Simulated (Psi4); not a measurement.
# InH2ClO (SMILES [OH][InH][Cl]) at KT2/STO-3G

Aim: a geometry optimisation of InH2ClO. 

The results are computed with Psi4 1.11.

**1. The structure to begin with**

InH2ClO has 5 atoms, charge 0, and is taken as a singlet. SMILES: `[OH][InH][Cl]`. All atoms were displaced at random from a relaxed shape. The run starts from this shape.

Bond lengths: O1–In2 2.024 Å, In2–Cl3 2.272 Å, O1–H4 1.133 Å, In2–H5 1.744 Å. Angles: O1–In2–Cl3 115.1°, O1–In2–H5 121.1°, Cl3–In2–H5 123.9°, In2–O1–H4 111.2°.

**2. A geometry optimisation at KT2/STO-3G**

Contents of clh2ino.dat:

```
memory 1600 mb

molecule molecule1 {
  O     -1.434770     0.252277    -0.542022
  In     0.474758     0.329363     0.124074
  Cl     1.218113    -1.563945     1.135288
  H     -1.832475    -0.808372    -0.521934
  H      1.438433     1.769667    -0.070815
  units angstrom
  no_reorient
  no_com
}

set basis STO-3G
set reference rks
set scf_type pk
set geom_maxiter 40

opt("kt2")
```

Command:

```bash
psi4 -n 1 clh2ino.dat clh2ino.out
```

clh2ino.out:

```text
Psi4 1.11 release

gradient() will perform analytic gradient computation.

   => Loading Basis Set <=

    Name: STO-3G
    Role: ORBITAL
    Keyword: BASIS

         ---------------------------------------------------------
                                   SCF
                              RKS Reference
                        1 Threads,   1525 MiB Core
         ---------------------------------------------------------

  ==> Geometry <==

    Molecular point group: c1
    Full point group: C1

    Geometry (in Angstrom), charge = 0, multiplicity = 1:

       Center              X                  Y                   Z               Mass
    ------------   -----------------  -----------------  -----------------  -----------------
         O           -1.434770000000     0.252277000000    -0.542022000000    15.994914619570
         IN           0.474758000000     0.329363000000     0.124074000000   114.903878776000
         CL           1.218113000000    -1.563945000000     1.135288000000    34.968852682000
         H           -1.832475000000    -0.808372000000    -0.521934000000     1.007825032230
         H            1.438433000000     1.769667000000    -0.070815000000     1.007825032230

  Running in c1 symmetry.

  Rotational constants: A =      0.28471  B =      0.07946  C =      0.06237 [cm^-1]
  Rotational constants: A =   8535.35443  B =   2382.26140  C =   1869.66597 [MHz]
  Nuclear repulsion =  351.263612163412461

  Charge       = 0
  Multiplicity = 1
  Electrons    = 76
  Nalpha       = 38
  Nbeta        = 38

  ==> Algorithm <==

  SCF Algorithm Type is PK.
  DIIS enabled.
  MOM disabled.
  Fractional occupation disabled.
  Guess Type is SAD.
  Energy threshold   = 1.00e-08
  Density threshold  = 1.00e-08
  Integral threshold = 1.00e-12

  ==> Primary Basis <==

  Basis Set: STO-3G
    Blend: STO-3G
    Number of shells: 21
    Number of basis functions: 43
    Number of Cartesian functions: 45
    Spherical Harmonics?: true
    Max angular momentum: 2

  ==> DFT Potential <==

   => LibXC <=

    Version 7.1.2

   => Composite Functional: KT2 <=

    KT2 GGA Exchange-Correlation Functional

    Deriv               =              1
    GGA                 =           TRUE
    Meta                =          FALSE

    Exchange Hybrid     =          FALSE
    MP2 Hybrid          =          FALSE

   => Exchange Functionals <=

    0.0717   Slater exchange
    1.0000   Exchange part of Keal and Tozer version 1

   => Correlation Functionals <=

    0.5767   Vosko, Wilk & Nusair (VWN5)

   => LibXC Density Thresholds  <==

    XC_GGA_XC_KT2:  1.00E-15

   => Molecular Quadrature <=

    Radial Scheme          =       TREUTLER
    Pruning Scheme         =           NONE
    Nuclear Scheme         =       TREUTLER

    Blocking Scheme        =         OCTREE
    BS radius alpha        =              1
    Pruning alpha          =              1
    Radial Points          =             75
    Spherical Points       =            302
    Total Points           =         105027
    Total Blocks           =            833
    Max Points             =            256
    Max Functions          =             41
    Weights Tolerance      =       1.00E-15

  ==> Integral Setup <==

  Using in-core PK algorithm.
   Calculation information:
      Number of atoms:                   5
      Number of AO shells:              21
      Number of primitives:             63
      Number of atomic orbitals:        45
      Number of basis functions:        43

      Integral cutoff                 1.00e-12
      Number of threads:                 1

  Performing in-core PK
  Using 895862 doubles for integral storage.
  We computed 20707 shell quartets total.
  Whereas there are 26796 unique shell quartets.

  ==> DiskJK: Disk-Based J/K Matrices <==

    J tasked:                  Yes
    K tasked:                   No
    wK tasked:                  No
    Memory [MiB]:             1065
    Schwarz Cutoff:          1E-12

  Cached 100.0% of DFT collocation blocks in 0.077 [GiB].

  Minimum eigenvalue in the overlap matrix is 3.3573408068E-01.
  Reciprocal condition number of the overlap matrix is 1.8508008306E-01.
    Using symmetric orthogonalization.

  ==> Pre-Iterations <==

  SCF Guess: Superposition of Atomic Densities via on-the-fly atomic UHF (no occupation information).

   -------------------------
    Irrep   Nso     Nmo
   -------------------------
     A         43      43
   -------------------------
    Total      43      43
   -------------------------

  ==> Iterations <==

                        Total Energy        Delta E     RMS |[F,P]|

   @RKS iter SAD: -6233.41098693549702   -6.23341e+03   0.00000e+00
   @RKS iter   1: -6235.48909236763757   -2.07811e+00   1.88826e-02 ADIIS/DIIS
   @RKS iter   2: -6230.65902079637090    4.83007e+00   4.35184e-02 ADIIS/DIIS
   @RKS iter   3: -6235.82109608405972   -5.16208e+00   1.01020e-02 ADIIS/DIIS
   @RKS iter   4: -6235.61846943018372    2.02627e-01   1.82876e-02 ADIIS/DIIS
   @RKS iter   5: -6235.97057189585121   -3.52102e-01   4.72398e-03 ADIIS/DIIS
   @RKS iter   6: -6235.99613300640522   -2.55611e-02   1.41820e-03 ADIIS/DIIS
   @RKS iter   7: -6235.99920278665377   -3.06978e-03   2.87865e-04 ADIIS/DIIS
   @RKS iter   8: -6235.99932622069264   -1.23434e-04   1.85574e-05 DIIS
   @RKS iter   9: -6235.99932702805108   -8.07358e-07   4.78679e-06 DIIS
   @RKS iter  10: -6235.99932706944037   -4.13893e-08   1.69068e-06 DIIS
   @RKS iter  11: -6235.99932707397420   -4.53383e-09   2.80218e-08 DIIS
   @RKS iter  12: -6235.99932707397602   -1.81899e-12   8.86011e-09 DIIS
  Energy and wave function converged.

  ==> Post-Iterations <==

[... 30 lines left out ...]
    One-Electron Energy =               -9305.1075448626324942
[... 4 lines left out ...]
    Total Energy =                      -6235.9993270739760192
[... 126 lines left out ...]
	                                 ==> Convergence Check <==
[... 145 lines left out ...]
                        Total Energy        Delta E     RMS |[F,P]|
[... 5 lines left out ...]
   @RKS iter   4: -6236.02563370520875   -3.10569e-04   1.56511e-04 ADIIS/DIIS
[... 4 lines left out ...]
   @RKS iter   9: -6236.02567451381037    0.00000e+00   3.36045e-09 DIIS
[... 18 lines left out ...]
    One-Electron Energy =               -9330.0317527377083024
[... 4 lines left out ...]
    Total Energy =                      -6236.0256745138103724
[... 107 lines left out ...]
	                                 ==> Convergence Check <==
[... 114 lines left out ...]
                        Total Energy        Delta E     RMS |[F,P]|
[... 5 lines left out ...]
   @RKS iter   4: -6236.02761433175874   -1.26757e-04   3.58804e-05 DIIS
[... 4 lines left out ...]
  Energy and wave function converged.
[... 18 lines left out ...]
    Two-Electron Energy =                2943.5711438729090332
[... 18 lines left out ...]
 Dipole X            :        -55.6582282           55.1522067           -0.5060215
[... 94 lines left out ...]
	Measures of convergence in internal coordinates in au.
[... 114 lines left out ...]
   @RKS iter   0: -6236.01574628355047   -6.23602e+03   4.18809e-03
[... 4 lines left out ...]
   @RKS iter   5: -6236.02629332626111   -2.46316e-07   3.19326e-06 DIIS
[... 10 lines left out ...]
    Final Occupation by Irrep:
[... 12 lines left out ...]
    DFT Exchange-Correlation Energy =    -214.7651955695137360
[... 18 lines left out ...]
 Dipole Y            :          9.3061343           -8.8400349            0.4660994
[... 98 lines left out ...]
	   Step    Total Energy     Delta E     Max Force     RMS Force      Max Disp      RMS Disp
[... 110 lines left out ...]
   @RKS iter   1: -6236.02866667493799   -9.84618e-03   1.67758e-04 ADIIS/DIIS
[... 4 lines left out ...]
   @RKS iter   6: -6236.02873356516193   -1.23409e-08   2.78276e-07 DIIS
[... 15 lines left out ...]
  @RKS Final Energy: -6236.02873356535201
[... 7 lines left out ...]
    Empirical Dispersion Energy =           0.0000000000000000
[... 18 lines left out ...]
 Dipole Z            :        -27.1918833           26.7771880           -0.4146953
[... 99 lines left out ...]
	  Convergence Criteria     1.00e-06 *    3.00e-04 *             o    1.20e-03 *             o
[... 109 lines left out ...]
   @RKS iter   2: -6236.02875692592625    1.67716e-04   4.13234e-04 ADIIS/DIIS
[... 4 lines left out ...]
   @RKS iter   7: -6236.02901027092685   -5.00222e-11   2.61778e-08 DIIS
[... 18 lines left out ...]
    Nuclear Repulsion Energy =            364.6246433654188195
[... 4 lines left out ...]
    VV10 Nonlocal Energy =                  0.0000000000000000
[... 60 lines left out ...]
    Weights Tolerance      =       1.00E-15
[... 126 lines left out ...]
    Weights Tolerance      =       1.00E-15
[... 22 lines left out ...]
   @RKS iter   3: -6236.02913046276990   -9.43346e-05   5.42327e-05 DIIS
[... 4 lines left out ...]
  Energy and wave function converged.
[... 18 lines left out ...]
    Two-Electron Energy =                2942.6203169028171942
[... 18 lines left out ...]
 Dipole X            :        -51.8074296           51.4202933           -0.3871363
[... 94 lines left out ...]
	Measures of convergence in internal coordinates in au.
[... 96 lines left out ...]
   @RKS iter   0: -6236.02741944369154   -6.23603e+03   4.48699e-04
[... 4 lines left out ...]
   @RKS iter   5: -6236.02917070422609   -1.82636e-08   5.67135e-07 DIIS
[... 15 lines left out ...]
  @RKS Final Energy: -6236.02917070503736
[... 7 lines left out ...]
    Empirical Dispersion Energy =           0.0000000000000000
[... 18 lines left out ...]
 Dipole Z            :        -26.5014928           26.1108736           -0.3906193
[... 99 lines left out ...]
	  Convergence Criteria     1.00e-06 *    3.00e-04 *             o    1.20e-03 *             o
[... 91 lines left out ...]
   @RKS iter   2: -6236.02917155919204   -7.72698e-08   4.30796e-06 DIIS
[... 4 lines left out ...]
  Energy and wave function converged.
[... 17 lines left out ...]
    Virtual:

      39A      0.036400    40A      0.108607    41A      0.165510
      42A      0.298679    43A      0.414434

    Final Occupation by Irrep:
              A
    DOCC [    38 ]
    NA   [    38 ]
    NB   [    38 ]

  @RKS Final Energy: -6236.02917160141624

   => Energetics <=

    Nuclear Repulsion Energy =            364.0476930787644960
    One-Electron Energy =               -9327.8186447621392290
    Two-Electron Energy =                2942.5074821875577982
    DFT Exchange-Correlation Energy =    -214.7657021055992175
    Empirical Dispersion Energy =           0.0000000000000000
    VV10 Nonlocal Energy =                  0.0000000000000000
    Total Energy =                      -6236.0291716014162375

Computation Completed

Properties will be evaluated at   0.000000,   0.000000,   0.000000 [a0]

Properties computed using the SCF density matrix

 Multipole Moments:

 ------------------------------------------------------------------------------------
     Multipole            Electronic (a.u.)      Nuclear  (a.u.)        Total (a.u.)
 ------------------------------------------------------------------------------------

 L = 1.  Multiply by 2.5417464519 to convert [e a0] to [Debye]
 Dipole X            :        -50.8469661           50.4821153           -0.3648508
 Dipole Y            :          1.8491195           -1.2005255            0.6485940
 Dipole Z            :        -26.5687519           26.1783255           -0.3904263
 Magnitude           :                                                    0.8403708

 ------------------------------------------------------------------------------------

	total time  =          1 seconds =       0.02 minutes

         ------------------------------------------------------------
                                   SCF GRAD
         ------------------------------------------------------------

  ==> Geometry <==

    Molecular point group: c1
    Full point group: C1

    Geometry (in Angstrom), charge = 0, multiplicity = 1:

       Center              X                  Y                   Z               Mass
    ------------   -----------------  -----------------  -----------------  -----------------
         O           -1.334856452532     0.176241655153    -0.579558108686    15.994914619570
         IN           0.424043504757     0.469577123623     0.035184217006   114.903878776000
         CL           0.989989556284    -1.524229640598     1.006027913599    34.968852682000
         H           -1.563929029660    -0.787193421871    -0.317667366375     1.007825032230
         H            1.348811421151     1.644594283692    -0.019395655544     1.007825032230

  Nuclear repulsion =  364.047693078764496

   => Molecular Quadrature <=

    Radial Scheme          =       TREUTLER
    Pruning Scheme         =           NONE
    Nuclear Scheme         =       TREUTLER

    Blocking Scheme        =         OCTREE
    BS radius alpha        =              1
    Pruning alpha          =              1
    Radial Points          =             75
    Spherical Points       =            302
    Total Points           =         104813
    Total Blocks           =            830
    Max Points             =            255
    Max Functions          =             40
    Weights Tolerance      =       1.00E-15

  -Total Gradient:
     Atom            X                  Y                   Z
    ------   -----------------  -----------------  -----------------
       1       -0.000086728551    -0.000304363663     0.000087489133
       2        0.000225386823     0.000121091125     0.000044313711
       3        0.000103569419    -0.000035316635     0.000059190159
       4        0.000131218391     0.000286767302    -0.000061344634
       5        0.000111586385    -0.000066453595     0.000069008472

	total time  =          1 seconds =       0.02 minutes

    			-----------------------------------------

    			 OPTKING 3.0: for geometry optimizations

    			        with contributions from

    			-----------------------------------------

	                            ===> Fragment 1 <==

	 Z (Atomic Numbers)          Masses                          Geom
	       8.000000            15.994915         -2.52251311  0.33304846 -1.09520610
	      49.000000            114.903879         0.80132609  0.88737216  0.06648853
	      17.000000            34.968853          1.87080913 -2.88037657  1.90111723
	       1.000000             1.007825         -2.95539755 -1.48757998 -0.60030432
	       1.000000             1.007825          2.54888418  3.10783278 -0.03665248

	 - Coordinate -           - BOHR/RAD -       - ANG/DEG -
	 R(1,2)           =         3.564368           1.886182
	 R(1,4)           =         1.935718           1.024338
	 R(2,3)           =         4.324996           2.288689
[... 6 lines of this table left out ...]
	 D(4,1,2,5)       =         3.141174         179.976035

	        --- Internal Coordinate Step in ANG or DEG, aJ/ANG or AJ/DEG ---
	-------------------------------------------------------------------------------
	           Coordinate      Previous         Force          Change          New
	           ----------      --------        ------          ------        ------
	               R(1,2)       1.88618       -0.00130       -0.00031       1.88587
	               R(1,4)       1.02434        0.00237        0.00031       1.02465
	               R(2,3)       2.28869       -0.00029       -0.00012       2.28857
[... 6 lines of this table left out ...]
	           D(4,1,2,5)     179.97604        0.00000        0.02273     179.99876
	-------------------------------------------------------------------------------

	                                 ==> Convergence Check <==

	Measures of convergence in internal coordinates in au.

	Criteria marked as inactive (o), active & met (*), and active & unmet ( ).

	----------------------------------------------------------------------------------------------
	   Step    Total Energy     Delta E     Max Force     RMS Force      Max Disp      RMS Disp
	----------------------------------------------------------------------------------------------
	  Convergence Criteria     1.00e-06 *    3.00e-04 *             o    1.20e-03 *             o
	----------------------------------------------------------------------------------------------
	     9   -6236.02917160   -8.96e-07 *    2.88e-04 *    1.10e-04 o    5.85e-04 *    4.21e-04 o  ~
	----------------------------------------------------------------------------------------------

Next Geometry in Ang
	Fragment 1 (Ang)

	    O  -1.3345420905   0.1764171001  -0.5797436314
	   In   0.4240004650   0.4693485876   0.0352638553
	   Cl   0.9899299065  -1.5243819293   1.0059907175
	    H  -1.5639008690  -0.7871640220  -0.3174319901
	    H   1.3485715880   1.6447702636  -0.0194879513

    Final optimized geometry and variables:
    Molecular point group: c1
    Full point group: C1

    Geometry (in Angstrom), charge = 0, multiplicity = 1:

    O           -1.334856452532     0.176241655153    -0.579558108686
    IN           0.424043504757     0.469577123623     0.035184217006
    CL           0.989989556284    -1.524229640598     1.006027913599
    H           -1.563929029660    -0.787193421871    -0.317667366375
    H            1.348811421151     1.644594283692    -0.019395655544

    Psi4 run time: 0:00:20.42

[set-up sections that repeat, and orbital energies of the middle runs, are left out above]
```

Standard output:

```text
Optimizer: Optimization complete!
```

Run time: 22 s. Hardware: 1 thread of INTEL XEON PLATINUM 8581C at 2.10GHz (Emerald Rapids), shared host; peak memory 0.32 GiB.

Steps, from the record of the run:

| step | energy from the first frame kept (eV) | largest force (eV/Å) |
| --- | --- | --- |
| 0 | 0.0000 | 3.6910 |
| 1 | -0.7170 | 1.3432 |
| 2 | -0.7698 | 0.4423 |
| 3 | -0.7338 | 0.7001 |
| 4 | -0.8002 | 0.1733 |
| 5 | -0.8077 | 0.2657 |
| 6 | -0.8111 | 0.0906 |
| 7 | -0.8121 | 0.0417 |
| 8 | -0.8121 | 0.0169 |

After the run. Bond lengths: O1–In2 1.886 Å, In2–Cl3 2.289 Å, O1–H4 1.024 Å, In2–H5 1.496 Å. Angles: O1–In2–Cl3 103.5°, O1–In2–H5 133.4°, Cl3–In2–H5 123.1°, In2–O1–H4 105.8°.

**3. What came out**

Level: KT2/STO-3G.

| quantity | value |
| --- | --- |
| total energy at the end | -6236.02917 Eh |
| dipole moment | 2.14 D |
| HOMO energy | -3.97 eV |
| LUMO energy | 0.99 eV |
| HOMO–LUMO gap | 4.96 eV |

At the final geometry: Bond lengths: O1–In2 1.886 Å, In2–Cl3 2.289 Å, O1–H4 1.024 Å, In2–H5 1.496 Å. Angles: O1–In2–Cl3 103.5°, O1–In2–H5 133.4°, Cl3–In2–H5 123.1°, In2–O1–H4 105.8°. The optimisation took 9 steps and changed the energy by -0.812 eV. Relativity is left out although the molecule holds a heavy atom.
